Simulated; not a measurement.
# Cl on a two-dimensional sheet of GaAs of the honeycomb type: a probe moved over the surface at fixed height, part 2 of 2

A grid of calculations on Cl on a two-dimensional sheet of GaAs of the honeycomb type (2 atoms of substrate and one adsorbate in a 1 × 1 cell), to see where the energy is lowest and how it rises around there.

DFT PBE+D3(BJ), scalar-relativistic, plane waves, PAW. The steps go on from the part before.

## Step 10: Point (1/9, 2/9) of the map's two axes

Input file input.yaml:

```yaml
crystal:
  lattice:
    - [4.0241507618, 0.0, 0.0]
    - [-2.0120753809, 3.4850167884, 0.0]
    - [0.0, 0.0, 17.6876031795]
  atoms:
    - { symbol: Ga, position: [0.3333333333, 0.6666666667, 0.259368278] }
    - { symbol: As, position: [0.6666666667, 0.3333333333, 0.2261470907] }
    - { symbol: Cl, position: [0.4444444444, 0.8888888889, 0.4007102097], spin: 1.0 }
basis:
  ecutwfc: 420
kpoints:
  mp_grid: { grid: [9, 9, 1] }
hamiltonian:
  xc: pbe
  pseudopotentials: { kind: paw, paw: { folder: soft_1 } }
  dispersion: d3bj
scf:
  occupations: { method: gaussian, width: 0.05 }
output:
  forces: true
  eigenvalues: true
  populations: true
  write_density: true
  write_potential: true
  elf: true
  volumetric_format: npy
magnetization:
  spin_polarized: true
efield:
  axis: 3
  dipole_correction: true
  ramp_width: 0.04
```

Command:

```sh
$ dft run input.yaml --threads 1 --pin off --max-ram 3072MiB --backend cpu --events-out ev --progress --plain --runs-dir out
```

The log of the run, shortened:

```text
[...]
WARN: The output density's exchange-correlation potential varies sharply where the density is thin. Do not read a vacuum level from v_tot or v_xc, or from such a field of the output density. On a cell that repeats whose density bears no net charge and no dipole along the vacuum's axis use [...]
SCF converged after 18 iterations
Magnetization: 1.0000 μB (18.0000 up, 17.0000 down)
Absolute magnetization: 1.0488 μB (∫|ρ↑−ρ↓|, with the PAW one-centre terms)
Spin contamination: 0.0035 ħ² per cell (⟨S²⟩ above its minimum at these occupations)
Per-site moments (μB) at R_I (Å): [(0.006954567646765352, 0.9885558221364438), (0.24744839350049536, 0.9885558221364438), (0.321096003188668, 1.0795976903107583)]
Free energy (F): -9719.188874 eV
[...]
E sigma→0 (E₀):  -9719.188822 eV
Entropy (-TS):   -0.000104 eV (-0.035 meV/atom)
Fermi energy:    -3.141712 eV
Dipole field:    D = -0.154284 V/Å  (p = -0.211498 e·Å, saw-weighted, corrected)
Work function:   Φ+ = 7.7172 eV   Φ− = 4.9883 eV
Levels:          The Fermi level and band energies are counted from a zero that moves with the ramp; work functions are not
[...]
--- Forces (eV/Å), atoms counted from 1 ---
  atom   1  Ga     0.00000000     0.30808070     2.02454896
  atom   2  As     0.00000000     0.04314478    -0.15777682
  atom   3  Cl     0.00000000    -0.35122285    -1.86679122
[...]
--- Band table (eV; the first three rows and the last of 50) ---
  k-point 0 ↑: bands = ["-38.1968", "-38.1746", "-38.1720", "-38.1094", "-38.1048", "-17.6875", "-17.6379", "-17.6249", "-17.5540", "-17.5487", "-16.4129", "-14.6633", "-6.6322", "-4.1177", "-3.8453", "-3.7010", "-3.4196", "-3.4064", "-2.1027", "1.2158", "1.6966", "1.7536"]
[...]
--- Löwdin populations: 3 sites ---
  site symbol       q [e]    m [muB]
     0     Ga     12.7507    -0.0231
     1     As     14.9883     0.6128
     2     Cl      7.1711     0.4070
  spilling = 0.002569 (of n_electrons = 35.000000)
```

It took 14 s on 1 thread of AMD EPYC 9R45 (Zen 5), shared host; peak memory 0.61 GiB.

This gives gap on the mesh 0.14 eV (a mesh can miss band crossings, so it may be none); dipole along +c -0.211 e·Å per cell.

Plane-averaged electrostatic potential energy of an electron across the slab, counted from the valence-band top:

z (Å), V (eV) and a bar:
```
     0.00       5.06 ######################
     0.29       5.06 ######################
     0.59       5.06 ######################
     0.88       5.05 ######################
     1.18       5.04 ######################
     1.47       5.02 ######################
     1.77       4.97 ######################
     2.06       4.86 ######################
     2.36       4.62 #####################
     2.65       4.09 ###################
     2.95       2.91 ################
     3.24       0.24 ########
     3.54      -1.79 ###
     3.83      -2.71 
     4.13      -2.47 #
     4.42      -1.74 ###
     4.72      -0.84 #####
     5.01       0.07 ########
     5.31       1.02 ###########
     5.60       3.42 ##################
     5.90       4.93 ######################
     6.19       5.11 ######################
     6.49       3.01 ################
     6.78       0.76 ##########
     7.08       0.04 ########
     7.37       0.92 ##########
     7.66       3.41 ##################
     7.96       6.25 ##########################
     8.25       7.24 ############################
     8.55       7.59 #############################
     8.84       7.72 ##############################
     9.14       7.76 ##############################
     9.43       7.78 ##############################
     9.73       7.79 ##############################
    10.02       7.79 ##############################
    10.32       7.79 ##############################
    10.61       7.79 ##############################
    10.91       7.79 ##############################
    11.20       7.79 ##############################
    11.50       7.79 ##############################
    11.79       7.79 ##############################
    12.09       7.79 ##############################
    12.38       7.79 ##############################
    12.68       7.79 ##############################
    12.97       7.79 ##############################
```

Site by site:

| atom | moment in the atom's sphere (μB) | Löwdin electrons |
| --- | --- | --- |
| Ga1 | 0.01 | 12.75 |
| As2 | 0.25 | 14.99 |
| Cl3 | 0.32 | 7.17 |

The maps below are laid out on this run's own conventional cell (a, b, c = 6.970, 4.024, 17.688 Å).

Density in a lattice plane of the grid's cell (edges 6.97 and 17.69 Å, at 0.000 of the third edge), which holds Ga and As and Cl.

Ten even steps from ' ' (0.00 e/Å³) to '@' (21.72 e/Å³):
```
                    
                    
                    
                    
                    
                    
                    
                    
                    
                    
                    
                    
                    
                    
      @@::  ..::    
              ::    
                    
                    
                    
                    
```
Columns run along the first of these edges and rows up along the second, over one cell in 10 and 20 even steps from the bottom left corner. Atoms in the plane (fractional): Ga at (0.33, 0.26), As at (0.67, 0.23), Cl at (0.44, 0.40).

ELF in the same plane.

Values, 12 rows by 6 columns:
```
0.00 0.00 0.00 0.00 0.00 0.00
0.00 0.00 0.00 0.00 0.00 0.00
0.00 0.00 0.00 0.00 0.00 0.00
0.00 0.00 0.00 0.00 0.00 0.00
0.00 0.00 0.00 0.00 0.00 0.00
0.00 0.00 0.16 0.19 0.01 0.00
0.01 0.02 0.87 0.77 0.39 0.01
0.01 0.06 0.42 0.49 0.08 0.02
0.02 0.28 0.14 0.67 0.17 0.57
0.01 0.05 0.12 0.62 0.79 0.55
0.00 0.00 0.00 0.06 0.36 0.08
0.00 0.00 0.00 0.00 0.01 0.00
```
Columns run along the first of these edges and rows up along the second, over one cell in 6 and 12 even steps from the bottom left corner. Atoms in the plane (fractional): Ga at (0.33, 0.26), As at (0.67, 0.23), Cl at (0.44, 0.40).

Both are smooth fields of the valence electrons: close to the nuclei they are not physical.

Spin density (up less down) in a lattice plane of the grid's cell (edges 6.97 and 17.69 Å, at 0.000 of the third edge), which holds Ga and As and Cl.

Values in e/Å³, 12 rows by 6 columns:
```
0.00 0.00 0.00 0.00 0.00 0.00
0.00 0.00 0.00 0.00 0.00 0.00
0.00 0.00 0.00 0.00 0.00 0.00
0.00 0.00 0.00 0.00 0.00 0.00
0.00 0.00 0.00 0.00 0.00 0.00
0.00 0.00 0.00 0.00 0.00 0.00
0.00 0.00 0.10 0.04 0.00 0.00
0.00 0.00 0.00 0.01 0.00 0.00
0.00 0.00 0.02 0.03 0.03 0.00
0.00 0.00 0.00 0.01 0.14 0.02
0.00 0.00 0.00 0.00 0.00 0.00
0.00 0.00 0.00 0.00 0.00 0.00
```
Columns run along the first of these edges and rows up along the second, over one cell in 6 and 12 even steps from the bottom left corner. Atoms in the plane (fractional): Ga at (0.33, 0.26), As at (0.67, 0.23), Cl at (0.44, 0.40).

Maxima of ELF outside the ion cores: 0.91 beside Cl, off the lines to its neighbours, 0.8 Å from Cl; 0.84 beside As, off the lines to its neighbours, 1.3 Å from As; 0.79 on the As–Ga line, 1.1 Å from As.

## Step 11: Grid point (1/9, 4/9) of the map's two axes

input.yaml, as its differences from that of step 10:

```diff
@@ -8,3 +8,3 @@
     - { symbol: As, position: [0.6666666667, 0.3333333333, 0.2261470907] }
-    - { symbol: Cl, position: [0.4444444444, 0.8888888889, 0.4007102097], spin: 1.0 }
+    - { symbol: Cl, position: [0.4444444444, 1.1111111111, 0.4007102097], spin: 1.0 }
 basis:
@@ -23,6 +23,2 @@
   populations: true
-  write_density: true
-  write_potential: true
-  elf: true
-  volumetric_format: npy
 magnetization:
```

Command:

```sh
$ dft run input.yaml --threads 1 --pin off --max-ram 3072MiB --backend cpu --events-out ev --progress --plain --runs-dir out
```

The log of the run, shortened:

```text
Warning: RAYON_NUM_THREADS=1 ignored (pool sized by the plan → 1); use --threads N
[...]
[... 5 set-up lines as earlier in the session ...]
[...]
Crystal: 3 atoms, lattice volume = 248.055 Å³
Basis set: ecut = 420 eV, 4895 PW (Γ), exchange–correlation on 54×54×240 points (8 copies of the dense FFT grid, shifted against one another)
Bands: 22, of which v1, the nominal top of the filled ones, is band 18 counted from 1 (17 counted from 0)
[... 1 set-up line as earlier in the session ...]
k-points: 41 of 81 (time reversal used)
[...]
Starting moments: Σ|m| = 1 μB on 1 of 3 sites
[...]
Per-site moments (μB) at R_I (Å): [(0.01713303609882143, 0.9885558221319051), (0.19174354308385494, 0.9885558221319051), (0.4573073661341462, 1.2270750613383004)]
Free energy (F): -9718.820908 eV
[...]
E sigma→0 (E₀):  -9718.820870 eV
Entropy (-TS):   -0.000074 eV (-0.025 meV/atom)
Fermi energy:    -3.041472 eV
Dipole field:    D = -0.155907 V/Å  (p = -0.213724 e·Å, saw-weighted, corrected)
Work function:   Φ+ = 7.6557 eV   Φ− = 4.8980 eV
Levels:          The Fermi level and band energies are counted from a zero that moves with the ramp; work functions are not
[...]
--- Forces (eV/Å), atoms counted from 1 ---
  atom   1  Ga    -0.11545177     0.23464542     1.37646860
  atom   2  As     0.00475582     0.11906105     0.02434259
  atom   3  Cl     0.11069297    -0.35370662    -1.40083305
[...]
--- Band table (eV; the first three rows and the last of 82) ---
[... band rows left out ...]
[...]
--- Löwdin populations: 3 sites ---
  site symbol       q [e]    m [muB]
     0     Ga     12.7320    -0.0019
     1     As     14.9971     0.4649
     2     Cl      7.1827     0.5299
  spilling = 0.002517 (of n_electrons = 35.000000)
```

Wall time 22 s (1 thread of AMD EPYC 9R45 (Zen 5), shared host); peak memory 0.68 GiB.

This gives gap on the mesh 0.15 eV (a mesh can miss band crossings, so it may be none); dipole along +c -0.214 e·Å per cell.

## Step 12: Point (6/9, 3/9) of the map's two axes

input.yaml, as its differences from that of step 11:

```diff
@@ -8,3 +8,3 @@
     - { symbol: As, position: [0.6666666667, 0.3333333333, 0.2261470907] }
-    - { symbol: Cl, position: [0.4444444444, 1.1111111111, 0.4007102097], spin: 1.0 }
+    - { symbol: Cl, position: [1.0, 1.0, 0.4007102097], spin: 1.0 }
 basis:
```

Command:

```sh
$ dft run input.yaml --threads 1 --pin off --max-ram 3072MiB --backend cpu --events-out ev --progress --plain --runs-dir out
```

The log of the run, shortened:

```text
[...]
SCF converged after 28 iterations
Magnetization: 1.0000 μB (18.0000 up, 17.0000 down)
Absolute magnetization: 1.0563 μB (∫|ρ↑−ρ↓|, with the PAW one-centre terms)
Spin contamination: 0.0043 ħ² per cell (⟨S²⟩ above its minimum at these occupations)
Per-site moments (μB) at R_I (Å): [(0.0027958129177140887, 0.9885558222263306), (0.1908166191517017, 0.9885558222263306), (0.5206524118392714, 1.4078238713933182)]
Free energy (F): -9718.539131 eV
[...]
E sigma→0 (E₀):  -9718.536366 eV
Entropy (-TS):   -0.005531 eV (-1.844 meV/atom)
Fermi energy:    -3.213288 eV
Dipole field:    D = -0.174110 V/Å  (p = -0.238677 e·Å, saw-weighted, corrected)
Work function:   Φ+ = 8.0260 eV   Φ− = 4.9464 eV
Levels:          The Fermi level and band energies are counted from a zero that moves with the ramp; work functions are not
[...]
--- Forces (eV/Å), atoms counted from 1 ---
  atom   1  Ga     0.00000000     0.00000000     1.09818188
  atom   2  As     0.00000000     0.00000000    -0.01792525
  atom   3  Cl    -0.00000000    -0.00000000    -1.08027656
[...]
--- Band table (eV; the first three rows and the last of 24) ---
  k-point 0 ↑: bands = ["-38.3271", "-38.3078", "-38.3078", "-38.2624", "-38.2624", "-17.9789", "-17.8857", "-17.8857", "-17.8357", "-17.8357", "-16.3033", "-14.8163", "-6.3215", "-3.9592", "-3.7761", "-3.7761", "-3.6557", "-3.6557", "-2.4109", "0.9866", "1.5958", "1.5958"]
[...]
--- Löwdin populations: 3 sites ---
  site symbol       q [e]    m [muB]
     0     Ga     12.7445    -0.0407
     1     As     14.9798     0.4725
     2     Cl      7.1929     0.5671
  spilling = 0.002366 (of n_electrons = 35.000000)
```

Wall time 8.4 s (1 thread of AMD EPYC 9R45 (Zen 5), shared host); peak memory 0.52 GiB.

This gives work function 8.03 eV (top face), 4.95 eV (bottom face); dipole along +c -0.239 e·Å per cell.

## Step 13: Energy over the grid

19 points were computed, 62 more follow by symmetry. Energies in eV, from the lowest computed point:

```tsv
position of Cl3 along the second surface vector, from above Ga1 ↓, position of Cl3 along the first surface vector, from above Ga1 →	0/9	1/9	2/9	3/9	4/9	5/9	6/9	7/9	8/9
8/9	0.05	0.14	0.31	0.50	0.59	0.50	0.31	0.14	0.05
7/9	0.20	0.31	0.48	0.61	0.61	0.48	0.31	0.20	0.18
6/9	0.41	0.50	0.61	0.66	0.61	0.50	0.41	0.38	0.38
5/9	0.57	0.59	0.61	0.61	0.59	0.57	0.57	0.59	0.57
4/9	0.57	0.50	0.48	0.50	0.57	0.65	0.72	0.72	0.65
3/9	0.41	0.31	0.31	0.41	0.57	0.72	0.79	0.72	0.57
2/9	0.20	0.14	0.20	0.38	0.59	0.72	0.72	0.59	0.38
1/9	0.05	0.05	0.18	0.38	0.57	0.65	0.57	0.38	0.18
0/9	0.00	0.05	0.20	0.41	0.57	0.57	0.41	0.20	0.05
```

Geometry at the lowest point:

```xyz
3
Lattice="4.024 0.000 0.000 -2.012 3.485 0.000 0.000 0.000 17.688" Properties=species:S:1:pos:R:3 pbc="T T T"
Ga    0.000    2.323    4.588
As    2.012    1.162    4.000
Cl    0.000    2.323    7.088
```

On the same grid, band gap on the k-mesh (eV):

```tsv
position of Cl3 along the second surface vector, from above Ga1 ↓, position of Cl3 along the first surface vector, from above Ga1 →	0/9	1/9	2/9	3/9	4/9	5/9	6/9	7/9	8/9
8/9	0.00	0.14	0.21	0.15	0.00	0.15	0.21	0.14	0.00
7/9	0.12	0.21	0.13	0.00	0.00	0.13	0.21	0.12	0.05
6/9	0.21	0.15	0.00	0.00	0.00	0.15	0.21	0.12	0.12
5/9	0.14	0.00	0.00	0.00	0.00	0.14	0.13	0.00	0.13
4/9	0.14	0.15	0.13	0.15	0.14	0.10	0.06	0.06	0.10
3/9	0.21	0.21	0.21	0.21	0.13	0.06	0.00	0.06	0.13
2/9	0.12	0.14	0.12	0.12	0.00	0.06	0.06	0.00	0.12
1/9	0.00	0.00	0.05	0.12	0.13	0.10	0.13	0.12	0.05
0/9	0.00	0.00	0.12	0.21	0.14	0.14	0.21	0.12	0.00
```

Energy (eV) at eleven even steps along the easiest path on the interpolated surface, from (0/9, 0/9) of the map's two axes: 0.00, 0.03, 0.11, 0.27, 0.45, 0.58, 0.54, 0.37, 0.19, 0.05, 0.00.

## Step 14: What came out

This closing draws on all 2 parts.

| quantity | value |
| --- | --- |
| lowest point | the top site over a surface Ga atom, (0/9, 0/9) of the map's two axes |
| highest computed point | (6/9, 3/9) of the map's two axes, 0.79 eV above the lowest |
| band gap on the k-mesh (eV) | 0.00 at (0/9, 0/9) of the map's two axes to 0.21 at (0/9, 3/9) of the map's two axes; 0.00 at the lowest point |
| time for all points | 5.4 min on 1 thread, shared host |
| step 8, run with xc pbe96 (against step 7) | refused |

The lowest computed point is at the top site over a surface Ga atom, (0/9, 0/9) of the map's two axes. No other kind of well shows on this grid. The highest computed point, a threefold hollow, (6/9, 3/9) of the map's two axes, lies 0.79 eV above the lowest. On the interpolated surface the easiest way out of the lowest well to its copy in the next cell or period passes a barrier of about 0.59 eV. The host is rigid and the atom is kept to this plane, so wells and barriers of the map are not those of diffusion. The gap on the mesh closes on part of the grid.
